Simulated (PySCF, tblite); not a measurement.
# C3H12AsBO: geometry, infrared bands and NMR shifts

Wanted: the infrared bands and NMR shifts of C3H12AsBO (`CCO[B@@H-](C)[AsH3+]`), by calculation.

Computed with tblite 0.8.0 and PySCF 2.14.0, with density-fitted response routines of our own, on a single molecule in the gas phase. Atoms count from 0, in the outputs and in this text.

### 1 Starting geometry

18 atoms, charge 0, multiplicity 1; geometry from: force field or distance geometry start.

Bonds of the start (Å): C0–C1 1.51, C1–O2 1.43, O2–B3 1.49, B3–C4 1.61, B3–As5 2.06, C0–H6 1.12, C0–H7 1.11, C0–H8 1.11, C1–H9 1.10, C1–H10 1.12, B3–H11 1.18, C4–H12 1.11, C4–H13 1.10, C4–H14 1.11, As5–H15 1.57, As5–H16 1.57, As5–H17 1.56.

### 2 Optimising the geometry with GFN2-xTB

The job: settings as JSON, then the geometry in Å.

```
{"job": {"kind": "relax", "xc": "GFN2-xTB", "basis": "xTB"}, "charge": 0, "multiplicity": 1}
C     -2.798100    -0.000600    -0.036600
C     -1.417300     0.171500    -0.630400
O     -0.471800     0.272500     0.437300
B      0.908800     0.356100    -0.107500
C      1.825000     1.132300     0.958700
As     1.647400    -1.552700    -0.356000
H     -3.060500     0.884200     0.590300
H     -3.544900    -0.076100    -0.851400
H     -2.846500    -0.920300     0.587100
H     -1.413000     1.087100    -1.243400
H     -1.204800    -0.723900    -1.261300
H      0.960700     0.928600    -1.140500
H      1.408800     2.152300     1.128200
H      1.853200     0.586400     1.914300
H      2.856100     1.232100     0.558000
H      0.996700    -2.298800     0.866800
H      3.195700    -1.305400    -0.262300
H      1.095700    -1.918800    -1.769500
```

Command:

```
> OMP_NUM_THREADS=1 python probes_run.py task.json out
```

This one command runs all jobs of the session in turn.

Standard output:

```text
step      E/eV     max force
  0    -548.12024    1.746
  1    -548.38236    1.523
  2    -548.84066    1.603
  3    -549.07190    1.553
  4    -549.39342    1.199
  5    -549.49750    1.052
  6    -549.62087    0.863
  7    -549.74295    1.024
  8    -549.93091    1.040
  9    -550.11842    1.221
 10    -550.28006    1.068
 11    -550.38092    0.840
 12    -550.44212    0.574
 13    -550.48215    0.441
 14    -550.49854    0.318
 15    -550.50590    0.246
 16    -550.51340    0.220
 17    -550.52256    0.205
 18    -550.53093    0.228
 19    -550.53673    0.158
 20    -550.54047    0.144
 21    -550.54403    0.142
 22    -550.54854    0.180
 23    -550.55291    0.194
 24    -550.55658    0.157
 25    -550.56019    0.159
 26    -550.56443    0.183
 27    -550.56931    0.169
 28    -550.57430    0.147
 29    -550.57930    0.160
 30    -550.58501    0.229
 31    -550.59119    0.222
 32    -550.59639    0.195
 33    -550.60079    0.196
 34    -550.60530    0.182
 35    -550.61022    0.194
 36    -550.61557    0.297
 37    -550.62213    0.257
 38    -550.62970    0.181
 39    -550.63823    0.250
 40    -550.64144    0.142
 41    -550.64538    0.156
 42    -550.64960    0.152
 43    -550.65276    0.185
 44    -550.65675    0.187
 45    -550.66143    0.186
 46    -550.66835    0.171
 47    -550.67304    0.252
 48    -550.67763    0.162
 49    -550.68129    0.272
 50    -550.68652    0.199
 51    -550.69235    0.199
 52    -550.69729    0.157
 53    -550.70048    0.182
 54    -550.70509    0.155
 55    -550.71123    0.204
 56    -550.71674    0.162
 57    -550.72174    0.175
 58    -550.72702    0.188
 59    -550.73044    0.210
 60    -550.72691    0.394
 61    -550.73441    0.104
 62    -550.73548    0.082
 63    -550.73784    0.068
 64    -550.73858    0.059
 65    -550.74011    0.090
 66    -550.74145    0.095
 67    -550.74364    0.130
 68    -550.74623    0.120
 69    -550.74969    0.119
 70    -550.75336    0.125
 71    -550.75705    0.142
 72    -550.76060    0.145
 73    -550.76367    0.119
 74    -550.76548    0.098
 75    -550.76698    0.108
 76    -550.76824    0.076
 77    -550.76988    0.072
 78    -550.77054    0.067
 79    -550.77147    0.059
 80    -550.77197    0.048
 81    -550.77237    0.036
 82    -550.77260    0.035
 83    -550.77284    0.039
 84    -550.77313    0.050
 85    -550.77357    0.067
 86    -550.77419    0.079
 87    -550.77494    0.081
 88    -550.77577    0.071
 89    -550.77676    0.076
 90    -550.77805    0.085
 91    -550.77961    0.092
 92    -550.78114    0.075
 93    -550.78204    0.138
 94    -550.78335    0.076
 95    -550.78432    0.074
 96    -550.78567    0.073
 97    -550.78608    0.075
 98    -550.78657    0.067
 99    -550.78707    0.050
100    -550.78746    0.076
101    -550.78811    0.112
102    -550.78883    0.141
103    -550.78989    0.117
104    -550.79134    0.099
105    -550.79394    0.157
106    -550.79660    0.198
107    -550.80074    0.190
108    -550.80459    0.282
109    -550.81095    0.297
110    -550.81887    0.191
111    -550.82643    0.148
112    -550.83092    0.189
113    -550.83457    0.101
114    -550.83713    0.088
115    -550.83851    0.084
116    -550.83989    0.079
117    -550.84157    0.119
118    -550.84346    0.087
119    -550.84462    0.099
120    -550.84542    0.073
121    -550.84630    0.078
122    -550.84736    0.071
123    -550.84819    0.061
124    -550.84881    0.046
125    -550.84915    0.036
126    -550.84940    0.038
127    -550.84961    0.031
128    -550.84973    0.031
129    -550.84979    0.023
130    -550.84985    0.023
131    -550.84996    0.036
132    -550.85015    0.050
133    -550.85043    0.054
134    -550.85078    0.042
135    -550.85121    0.043
136    -550.85170    0.048
137    -550.85217    0.048
138    -550.85248    0.047
139    -550.85269    0.046
140    -550.85291    0.042
141    -550.85325    0.058
142    -550.85382    0.076
143    -550.85460    0.083
144    -550.85536    0.068
145    -550.85603    0.061
146    -550.85655    0.048
147    -550.85709    0.047
148    -550.85754    0.042
149    -550.85785    0.031
150    -550.85799    0.026
151    -550.85810    0.023
152    -550.85821    0.022
153    -550.85838    0.027
154    -550.85852    0.023
155    -550.85867    0.024
156    -550.85883    0.031
157    -550.85901    0.030
158    -550.85922    0.028
159    -550.85946    0.032
160    -550.85977    0.041
161    -550.86022    0.052
162    -550.86093    0.069
163    -550.86197    0.075
164    -550.86329    0.097
165    -550.86284    0.196
166    -550.86592    0.152
167    -550.86756    0.071
168    -550.87006    0.117
169    -550.87173    0.140
170    -550.87320    0.075
171    -550.87444    0.149
172    -550.87514    0.080
173    -550.87598    0.036
174    -550.87645    0.084
175    -550.87689    0.056
176    -550.87728    0.050
177    -550.87752    0.048
178    -550.87775    0.030
179    -550.87794    0.032
180    -550.87819    0.033
181    -550.87845    0.041
182    -550.87889    0.051
183    -550.87950    0.059
184    -550.87995    0.086
185    -550.88037    0.054
186    -550.88067    0.033
187    -550.88086    0.029
188    -550.88098    0.032
189    -550.88116    0.037
190    -550.88133    0.032
191    -550.88147    0.033
192    -550.88161    0.044
193    -550.88174    0.033
194    -550.88196    0.061
195    -550.88228    0.060
196    -550.88315    0.087
197    -550.88393    0.097
198    -550.88518    0.103
199    -550.88620    0.090
200    -550.88739    0.099
201    -550.88838    0.070
202    -550.88912    0.078
203    -550.88981    0.070
204    -550.89020    0.086
205    -550.89057    0.049
206    -550.89082    0.033
207    -550.89115    0.032
208    -550.89141    0.030
209    -550.89164    0.028
210    -550.89179    0.023
211    -550.89192    0.035
212    -550.89205    0.028
213    -550.89217    0.024
214    -550.89230    0.024
215    -550.89242    0.029
216    -550.89259    0.031
217    -550.89282    0.037
218    -550.89313    0.038
219    -550.89354    0.086
220    -550.89406    0.076
221    -550.89453    0.102
222    -550.89531    0.041
223    -550.89579    0.044
224    -550.89633    0.055
225    -550.89676    0.052
226    -550.89710    0.030
227    -550.89745    0.034
228    -550.89764    0.023
229    -550.89774    0.021
230    -550.89779    0.028
231    -550.89785    0.016
232    -550.89788    0.011
233    -550.89790    0.015
234    -550.89791    0.011
235    -550.89792    0.011
236    -550.89794    0.012
237    -550.89795    0.013
238    -550.89798    0.015
239    -550.89802    0.019
240    -550.89808    0.022
241    -550.89815    0.022
242    -550.89822    0.015
243    -550.89828    0.013
244    -550.89832    0.017
245    -550.89836    0.019
246    -550.89840    0.014
247    -550.89843    0.012
248    -550.89845    0.011
249    -550.89847    0.016
250    -550.89848    0.011
251    -550.89850    0.007
```

Relaxation path: (not every step is listed)

```
step  energy from step 0 (eV)  largest force (eV/Å)
   0                   0.0000                1.7457
   1                  -0.2621                1.5231
   2                  -0.7204                1.6029
   3                  -0.9517                1.5530
   4                  -1.2732                1.1991
   5                  -1.3773                1.0523
   6                  -1.5006                0.8631
   7                  -1.6227                1.0239
   8                  -1.8107                1.0395
  31                  -2.4710                0.2223
  54                  -2.5849                0.1553
  77                  -2.6496                0.0718
 100                  -2.6672                0.0762
 123                  -2.7280                0.0610
 146                  -2.7363                0.0484
 169                  -2.7515                0.1402
 192                  -2.7614                0.0440
 215                  -2.7722                0.0288
 238                  -2.7777                0.0152
 246                  -2.7782                0.0136
 247                  -2.7782                0.0117
 248                  -2.7782                0.0114
 249                  -2.7782                0.0162
 250                  -2.7782                0.0112
 251                  -2.7783                0.0070
```

Close pairs (by a distance rule), those that changed most:

```
   bond  before (Å)  after (Å)  change (Å)
 B3–As5       2.062      3.864      +1.802
  O2–B3       1.487      1.331      -0.156
As5–H15       1.573      1.490      -0.084
As5–H16       1.571      1.488      -0.082
As5–H17       1.561      1.511      -0.050
  C0–H6       1.116      1.087      -0.028
 C4–H12       1.115      1.088      -0.026
  B3–C4       1.606      1.581      -0.024
```

The next job starts from the end point, and lists it.

### 3 Infrared spectrum with GFN2-xTB

The job: settings as JSON, then the geometry in Å.

```
{"job": {"kind": "ir", "xc": "GFN2-xTB", "basis": "xTB"}, "charge": 0, "multiplicity": 1}
C     -2.371544    -0.248399    -0.130867
C     -1.282577     0.288757    -1.049300
O     -0.054119     0.360080    -0.355370
B      0.451549     1.483830     0.147016
C      1.816281     1.391433     0.940687
As     0.833657    -2.318090    -0.428449
H     -2.519889     0.427642     0.707941
H     -3.305001    -0.350653    -0.677136
H     -2.072254    -1.222367     0.254471
H     -1.556459     1.278775    -1.432580
H     -1.134872    -0.397844    -1.892035
H     -0.100483     2.520517    -0.004759
H      1.695803     1.740839     1.964150
H      2.197656     0.373672     0.974686
H      2.577868     2.023109     0.488590
H      1.130254    -2.057488     1.008087
H      2.109921    -1.658273    -0.816678
H      1.575451    -3.629222    -0.316775
```

Standard output:

```text
mode    cm-1     km/mol
  1      60.8      0.05
  2      69.0      0.13
  3      74.8      0.96
  4      82.2      0.52
  5     109.7      1.65
  6     114.1      4.62
  7     142.9      0.49
  8     199.0      1.89
  9     215.5      0.92
 10     230.2      1.01
 11     287.3      6.47
 12     402.3      3.25
 13     462.0      4.19
 14     685.5      7.95
 15     789.3      2.07
 16     833.5      4.82
 17     898.6    106.67
 18     924.7     16.35
 19    1003.1     65.54
 20    1006.5    180.16
 21    1036.3    109.85
 22    1039.6    106.10
 23    1049.5     57.17
 24    1092.1     14.18
 25    1114.9      4.70
 26    1165.0     31.60
 27    1250.2     28.29
 28    1317.5    188.60
 29    1343.4    207.37
 30    1379.7     36.77
 31    1394.6     10.44
 32    1461.4      1.35
 33    1471.8      3.39
 34    1481.3      0.25
 35    1485.1      2.42
 36    1490.7      1.46
 37    1880.3    843.00
 38    2002.7    779.95
 39    2016.9    506.95
 40    2504.3    203.31
 41    2903.0     42.12
 42    2915.0     41.98
 43    3013.8     29.71
 44    3020.3     28.63
 45    3032.7     46.88
 46    3033.0     16.84
 47    3040.7     20.43
 48    3049.8     27.85
```

The strongest bands and the atoms that carry them (share of the mass-weighted mode):

```
cm⁻¹  km/mol                                  atoms
1006   180.2  H15 20 %, H16 20 %, B3 15 %, H17 13 %
1036   109.8           H15 41 %, H16 34 %, H17 24 %
1318   188.6     H9 37 %, B3 19 %, C1 16 %, O2 12 %
1343   207.4             B3 31 %, H10 23 %, O2 22 %
1880   843.0                               H17 99 %
2003   780.0                     H15 86 %, H16 13 %
2017   506.9                     H16 86 %, H15 13 %
2504   203.3                               H11 93 %
```

The optimised geometry no longer has the bonds of the starting formula, so what follows describes that rearranged structure.

### 4 Shielding tensors: PBE0/pcSseg-1

Same as in step 3 but for these lines:

```diff
@@ -1,2 +1,2 @@
-{"job": {"kind": "ir", "xc": "GFN2-xTB", "basis": "xTB"}, "charge": 0, "multiplicity": 1}
+{"job": {"kind": "nmr", "xc": "PBE0", "basis": "pcSseg-1"}, "charge": 0, "multiplicity": 1}
 C     -2.371544    -0.248399    -0.130867
```

Method: GIAO PBE0/pcSseg-1 NMR shielding, non-relativistic, gas phase.

Standard output:

```text
coarse grid: 62896 points
cycle   1  E = -2456.6149370856  dE = -5.451e-01  |g| = 9.056e-01  |ddm| = 3.443e+00
cycle   2  E = -2456.5257817084  dE =  8.916e-02  |g| = 1.037e+00  |ddm| = 1.217e+00
cycle   3  E = -2456.6962539851  dE = -1.705e-01  |g| = 2.688e-01  |ddm| = 9.156e-01
cycle   4  E = -2456.7081194098  dE = -1.187e-02  |g| = 5.703e-02  |ddm| = 1.783e-01
cycle   5  E = -2456.7086583291  dE = -5.389e-04  |g| = 9.746e-03  |ddm| = 4.734e-02
cycle   6  E = -2456.7086819921  dE = -2.366e-05  |g| = 1.823e-03  |ddm| = 1.093e-02
cycle   7  E = -2456.7086827054  dE = -7.133e-07  |g| = 4.702e-04  |ddm| = 1.855e-03
final grid: 133584 points
cycle   8  E = -2456.7087250550  dE = -4.340e-08  |g| = 5.361e-04  |ddm| = 1.806e-03
cycle   9  E = -2456.7087250353  dE =  1.969e-08  |g| = 6.187e-04  |ddm| = 8.599e-04
cycle  10  E = -2456.7087251157  dE = -8.031e-08  |g| = 2.299e-05  |ddm| = 4.397e-04
cycle  11  E = -2456.7087251158  dE = -1.151e-10  |g| = 7.478e-06  |ddm| = 2.866e-05
converged SCF energy = -2456.7087251158

GIAO shielding tensors (ppm)
atom      isotropic    diamagn.    paramagn.     s11        s22        s33       span
  0 C      165.557     248.422     -82.865    147.326    163.610    185.735     38.408
  1 C      115.637     242.598    -126.961     84.635     95.953    166.324     81.689
  2 O      105.642     401.349    -295.707    -85.332     91.743    310.515    395.847
  3 B       51.390     195.521    -144.131     10.074     50.693     93.403     83.329
  4 C      178.425     255.430     -77.005    161.653    180.592    193.031     31.378
  5 As    1948.503    2876.944    -928.441   1852.491   1972.902   2020.116    167.624
  6 H       30.667      30.440       0.227     27.232     28.805     35.963      8.731
  7 H       30.704      27.854       2.851     26.976     27.081     38.056     11.079
  8 H       29.678      30.585      -0.907     24.831     30.558     33.646      8.815
  9 H       27.578      29.590      -2.012     23.386     27.393     31.956      8.570
 10 H       26.949      29.748      -2.799     23.524     27.087     30.236      6.712
 11 H       26.243      31.746      -5.503     24.999     26.137     27.594      2.595
 12 H       31.354      31.055       0.299     27.855     28.812     37.393      9.539
 13 H       31.155      34.634      -3.479     25.634     30.868     36.963     11.330
 14 H       31.318      30.285       1.032     27.642     28.778     37.533      9.891
 15 H       29.513      31.337      -1.823     22.170     25.621     40.749     18.579
 16 H       29.536      30.937      -1.401     21.849     25.723     41.037     19.187
 17 H       29.512      28.716       0.796     22.245     22.857     43.434     21.189
```

Wall time 29 s (1 thread of Arm Neoverse V1, shared host); peak memory 0.98 GiB.

The references, computed at this level on geometries of the same kind, shield at (ppm): 1H TMS 31.72, 13C TMS 186.9, 17O H2O 336.1, 11B BF3·OEt2 100.1, 75As AsH3 1989. Their shielding less the atom's gives the shift. The references are single molecules in the gas phase, so shifts against H2O, NH3, PH3, H3PO4 or CFCl3 are not on the usual liquid scales and can be off by tens of ppm. Shifts against hydride references such as AlH4− lie on their own scale. Each atom is listed at this fixed geometry, with no averaging over motion; a spectrum would average atoms that exchange fast.

```
atoms  σ (ppm)  δ (ppm)
   C1    115.6     71.3
   C0    165.6     21.4
   C4    178.4      8.5
  H11    26.24     5.47
  H10    26.95     4.77
   H9    27.58     4.14
  H17    29.51     2.20
  H15    29.51     2.20
  H16    29.54     2.18
   H8    29.68     2.04
   H6    30.67     1.05
   H7    30.70     1.01
  H13    31.16     0.56
  H14    31.32     0.40
  H12    31.35     0.36
   O2    105.6    230.4
   B3     51.4     48.7
  As5     1949       40
```

Charges from the same density, by scheme (e):

```
atoms  Mulliken    IAO  Hirshfeld  ESP fit
   C0     -0.30  -0.42      -0.12    -0.40
   C1      0.03  -0.04       0.01     0.14
   O2     -0.49  -0.35      -0.13    -0.28
   B3      0.39   0.27       0.19     0.52
   C4     -0.54  -0.59      -0.20    -0.55
  As5     -0.15   0.08       0.10    -0.06
```

Mayer bond orders: C0–C1 1.06, C1–O2 0.84, O2–B3 1.24, B3–C4 1.03, B3–As5 0.00.

### 5 Outcome

| quantity | value |
| --- | --- |
| strongest single infrared mode (GFN2-xTB) | 1880 cm⁻¹, 843 km/mol |
| zero-point energy (GFN2-xTB) | 88.0 kcal/mol |
| 13C shifts against TMS (PBE0/pcSseg-1) | 71.3, 21.4, 8.5 ppm |
| 1H shifts against TMS (PBE0/pcSseg-1) | 5.47, 4.77, 4.14, 2.20, 2.20, 2.18, 2.04, 1.05, 1.01, 0.56, 0.40, 0.36 ppm |
| 17O shifts against H2O (PBE0/pcSseg-1) | 230.4 ppm |
| 11B shifts against BF3·OEt2 (PBE0/pcSseg-1) | 48.7 ppm |
| 75As shifts against AsH3 (PBE0/pcSseg-1) | 40 ppm |

What this shows: Relaxing lowered the energy by 2.778 eV in 251 steps; the close pair that moved most is B3–As5, from 2.062 to 3.864 Å. All 48 modes are real, so the xTB geometry is a minimum. The strongest single mode, at 1880 cm⁻¹, moves mainly H17. GFN2-xTB is a fitted tight-binding method: band positions and strengths are rough. Its intensities can rank the bands wrongly. The structure rearranged or came apart on optimisation; the results belong to the end geometry, not to the formula as drawn. Shifts at one fixed geometry are not the observed spectrum, which averages over the motion. At PBE0/pcSseg-1: Shielding is most anisotropic at O2 (span 396 ppm, paramagnetic term -296 ppm). Spin-orbit coupling is left out, which matters for shieldings and couplings at and beside the heavy atoms.
